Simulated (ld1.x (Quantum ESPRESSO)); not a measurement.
**Pseudopotential generation for Os: TM, PBE**

Do these settings give a usable potential? It is generated, then checked for transferability, scattering, ghosts and hardness.

The numbers are computed with ld1.x (Quantum ESPRESSO) 7.5 (PBE, scalar-relativistic, spin-unpolarised reference atom).

**1. Settings**

Typed settings, in words:

| Property | Result |
| --- | --- |
| element | osmium (Os, Z = 76) |
| type | norm-conserving Troullier–Martins (Kleinman–Bylander form) |
| frozen core | [Kr] 4d10 4f14 5s2 |
| valence charge | 14 |
| reference configuration | 5p6 5d6 6s0 6p0 (charge +2) |
| partial waves | 5p (bound): rc 1.15 bohr; 5d (bound): rc 2.10 bohr; 6s (bound, empty): rc 2.10 bohr |
| local potential | the s channel |
| core correction | not asked for |

The outer shells as boxes (Hund's rule for the drawing; the calculation is spin-unpolarised):

```
[Kr] core
4d [↑↓][↑↓][↑↓][↑↓][↑↓]
4f [↑↓][↑↓][↑↓][↑↓][↑↓][↑↓][↑↓]
5s [↑↓]
5p [↑↓][↑↓][↑↓]
5d [↑↓][↑ ][↑ ][↑ ][↑ ]
6s [  ]
6p [  ][  ][  ]
```

The nodes and maxima of the atom's own shells, from an earlier all-electron run, set the scale for the radii.

All-electron outer shells of the reference configuration (PBE, scalar-relativistic, ld1.x):

```tsv
shell	level (eV)	outermost node (bohr)	outermost maximum (bohr)
4f	-69.12	–	0.40
5p	-68.03	0.55	1.03
5d	-22.92	0.60	1.34
6s	-20.80	1.20	2.33
6p	-13.74	1.41	2.91
5f	-4.25	0.80	5.31
```

**2. The generation run**

Os.in

```
 &input
   title='Os', zed=76., rel=1, dft='PBE', iswitch=3,
   config='[Xe] 4f14 5d6 6s0 6p0',
   nld=3, rlderiv=2.30, eminld=-7.0, emaxld=5.0, deld=0.02
 /
 &inputp
   pseudotype=2, tm=.true., lloc=0,
   nlcc=.false.,
   file_pseudopw='Os.UPF', file_wfcaegen='ae.wfc', file_wfcncgen='nc.wfc', file_beta='beta', file_chi='chi'
 /
3
5P  2  1   6.00   0.00  1.15  1.15  0.0
5D  3  2   6.00   0.00  2.10  2.10  0.0
6S  1  0   0.00   0.00  2.10  2.10  0.0
 &test
   configts(1)='5p6 5d6 6s0 6p0'
 /
```

Launch:

```bash
$ ld1.x < Os.in > Os.out
```

Output in Os.out (without the banner and most projector matrices):

```text
     Program LD1 v.7.5
     --------------------------- All-electron run ----------------------------

     Os
     scalar relativistic calculation

     atomic number is 76.00
     dft =PBE   lsd =0 sic =0 latt =0  beta=0.20 tr2=1.0E-14
     Exchange-correlation= PBE
                           (   1   4   3   4   0   0   0)
     mesh =1275 r(mesh) =  98.91557 a.u. xmin = -7.00 dx = 0.01250
     1 Ry =  13.60569312 eV, c = 137.03599908

     n l     nl                  e(Ry)          e(Ha)          e(eV)
     1 0     1S 1( 2.00)     -5431.4158     -2715.7079    -73898.1773
     2 0     2S 1( 2.00)      -946.9579      -473.4790    -12884.0187
     2 1     2P 1( 6.00)      -824.6194      -412.3097    -11219.5186
     3 0     3S 1( 2.00)      -221.3387      -110.6693     -3011.4663
     3 1     3P 1( 6.00)      -185.4239       -92.7120     -2522.8209
     4 0     4S 1( 2.00)       -47.7058       -23.8529      -649.0707
     4 1     4P 1( 6.00)       -35.9285       -17.9643      -488.8322
     3 2     3D 1(10.00)      -145.3368       -72.6684     -1977.4081
     5 0     5S 1( 2.00)        -7.9898        -3.9949      -108.7063
     5 1     5P 1( 6.00)        -5.0001        -2.5000       -68.0296
     4 2     4D 1(10.00)       -21.3150       -10.6575      -290.0057
     4 3     4F 1(14.00)        -5.0802        -2.5401       -69.1195
     5 2     5D 1( 6.00)        -1.6848        -0.8424       -22.9232
     6 0     6S 1( 0.00)        -1.5285        -0.7643       -20.7970
     6 1     6P 1( 0.00)        -1.0102        -0.5051       -13.7448

     final scf error:  5.8E-15 reached in  26 iterations

     Etot =  -34505.769134 Ry,  -17252.884567 Ha, -469474.905810 eV

     Ekin =   38254.737951 Ry,   19127.368975 Ha,  520482.225061 eV
     Encl =  -85434.816050 Ry,  -42717.408025 Ha,-1162399.889196 eV
     Eh   =   13349.776735 Ry,    6674.888368 Ha,  181632.965519 eV
     Exc  =    -675.467770 Ry,    -337.733885 Ha,   -9190.207194 eV

     normalization and overlap integrals

     s(1S/1S) =  1.000000  <r> =   0.0177  <r2> =    0.0004  r(max) =   0.0110
     s(2S/2S) =  1.000000  <r> =   0.0749  <r2> =    0.0066  r(max) =   0.0636
     s(2P/2P) =  1.000000  <r> =   0.0673  <r2> =    0.0055  r(max) =   0.0520
     s(3S/3S) =  1.000000  <r> =   0.1939  <r2> =    0.0430  r(max) =   0.1794
     s(3P/3P) =  1.000000  <r> =   0.1945  <r2> =    0.0439  r(max) =   0.1772
     s(4S/4S) =  1.000000  <r> =   0.4318  <r2> =    0.2104  r(max) =   0.4042
     s(4P/4P) =  1.000000  <r> =   0.4594  <r2> =    0.2400  r(max) =   0.4250
     s(3D/3D) =  1.000000  <r> =   0.1762  <r2> =    0.0364  r(max) =   0.1450
     s(5S/5S) =  1.000000  <r> =   1.0063  <r2> =    1.1370  r(max) =   0.9110
     s(5P/5P) =  1.000000  <r> =   1.1686  <r2> =    1.5454  r(max) =   1.0323
     s(4D/4D) =  1.000000  <r> =   0.4890  <r2> =    0.2767  r(max) =   0.4357
     s(4F/4F) =  1.000000  <r> =   0.5566  <r2> =    0.3822  r(max) =   0.4042
     s(5D/5D) =  1.000000  <r> =   1.6977  <r2> =    3.3804  r(max) =   1.3421
     s(6S/6S) =  1.000000  <r> =   2.6304  <r2> =    7.7590  r(max) =   2.3263
     s(6P/6P) =  1.000000  <r> =   3.3204  <r2> =   12.3702  r(max) =   2.9132

     ------------------------ End of All-electron run ------------------------

     --------------------- Generating NC pseudopotential ---------------------

      Generating local pot.: lloc=0, matching radius rcloc =   2.1000

      Wfc   5P  rcut= 1.155  Using Troullier-Martins method

      Wfc   5D  rcut= 2.105  Using Troullier-Martins method

     ------------------- End of pseudopotential generation -------------------

     [... the all-electron block is printed once more ...]


     Computing logarithmic derivative in   2.31182
     Computing logarithmic derivative in   2.31182
     Computing the partial wave expansion
       no projector for channel:   0
     R is outside the sphere for l=    1 j= 0.00
     R is outside the sphere for l=    2 j= 0.00

     ---------------------- Testing the pseudopotential ----------------------

     Os
     scalar relativistic calculation

     atomic number is 76.00   valence charge is 14.00
     dft =PBE   lsd =0 sic =0 latt =0  beta=0.20 tr2=1.0E-14
     mesh =1275 r(mesh) =  98.91557 xmin = -7.00 dx = 0.01250

     n l     nl             e AE (Ry)        e PS (Ry)    De AE-PS (Ry)
     2 1     5P   1( 6.00)       -5.00008       -5.00015        0.00007
     3 2     5D   1( 6.00)       -1.68483       -1.68483        0.00000
     1 0     6S   1( 0.00)       -1.52855       -1.52855        0.00000
     3 1     6P   1( 0.00)       -1.01023       -0.92098       -0.08925  !

     eps = 1.6E-16  iter =  6

     Etot =  -34505.769134 Ry,  -17252.884567 Ha, -469474.905810 eV
     Etotps =  -127.000167 Ry,     -63.500083 Ha,   -1727.925298 eV

     Ekin =      50.737685 Ry,      25.368843 Ha,     690.321372 eV
     Encl =    -172.657383 Ry,     -86.328691 Ha,   -2349.123365 eV
     Ehrt =      91.012394 Ry,      45.506197 Ha,    1238.286697 eV
     Ecxc =     -13.846677 Ry,      -6.923338 Ha,    -188.393633 eV
     Epseu=     -82.246186 Ry,     -41.123093 Ha,   -1119.016370 eV

     ---------------------- End of pseudopotential test ----------------------
```

Run time: 2.1 s. Hardware: 1 thread of Neoverse-V1, shared host. This counts the later configuration tests of the new file too.

Partial waves on a coarse radial grid (AE all-electron, PS pseudo):

```tsv
r (bohr)	5d AE	5d PS	6s AE	6s PS
0.105	0.2560	0.0021	-0.0897	0.0170
0.210	-0.0263	0.0164	-0.0211	0.0342
0.315	-0.3433	0.0527	0.2202	0.0520
0.420	-0.3595	0.1160	0.1509	0.0707
0.525	-0.1775	0.2059	-0.0643	0.0905
0.630	0.0689	0.3163	-0.2525	0.1119
0.735	0.3043	0.4367	-0.3497	0.1353
0.840	0.4979	0.5549	-0.3551	0.1614
0.945	0.6428	0.6597	-0.2914	0.1907
1.050	0.7417	0.7426	-0.1842	0.2241
1.155	0.8021	0.7996	-0.0556	0.2624
1.260	0.8318	0.8307	0.0784	0.3062
1.365	0.8382	0.8388	0.2072	0.3559
1.470	0.8274	0.8289	0.3244	0.4110
1.575	0.8045	0.8057	0.4265	0.4700
1.680	0.7731	0.7739	0.5122	0.5298
1.785	0.7363	0.7365	0.5814	0.5866
1.890	0.6961	0.6962	0.6350	0.6358
1.995	0.6543	0.6543	0.6743	0.6743
2.100	0.6119	0.6119	0.7007	0.7007
2.205	0.5699	0.5699	0.7159	0.7159
2.310	0.5290	0.5290	0.7213	0.7213
2.415	0.4894	0.4894	0.7186	0.7186
2.520	0.4516	0.4516	0.7089	0.7089
2.625	0.4157	0.4157	0.6938	0.6938
2.730	0.3819	0.3819	0.6742	0.6742
```

[end of part 1 of 2]
